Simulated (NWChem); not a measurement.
# C₂H₇O₂ cation; SMILES OCC[OH2+]

```xyz
11

O     -0.6346    -1.1299    -0.1737
C      0.6989    -0.7707     0.1827
C      0.7464     0.7089    -0.1878
O     -0.6123     1.1417     0.1514
H     -0.9476    -1.9328     0.2674
H      0.8712    -0.9194     1.2605
H      1.4421    -1.3419    -0.3920
H      1.4619     1.2890     0.4065
H      0.9049     0.8667    -1.2637
H     -1.0981     0.1861     0.0239
H     -0.9678     1.8600    -0.4000
```
Atoms are numbered in this order, from 1.

Results from NWChem. Pople sets run with spherical d functions. Coordinates come from a PBE0/def2-SVP optimisation. GIAO values for the isolated, static molecule; σ is the absolute isotropic shielding, δ = σ(reference) − σ with the isolated reference molecule computed at the same levels (13C: tetramethylsilane, 1H: tetramethylsilane, 17O: water).

For level Hartree-Fock/6-31G*:

* **δ O1 (ppm)**: -4.2
* **δ C2 (ppm)**: 50.8
* **δ H5 (ppm)**: 3.32
* **δ H6 (ppm)**: 4.36
* **δ H11 (ppm)**: 4.80

Problem. How do the values read with level PBE/pcSseg-1 instead?

Solution. 
| Item | Value |
|---|---|
| δ O1 (ppm) | 30.9 |
| δ C2 (ppm) | 60.4 |
| δ H5 (ppm) | 3.12 |
| δ H6 (ppm) | 4.49 |
| δ H11 (ppm) | 4.38 |
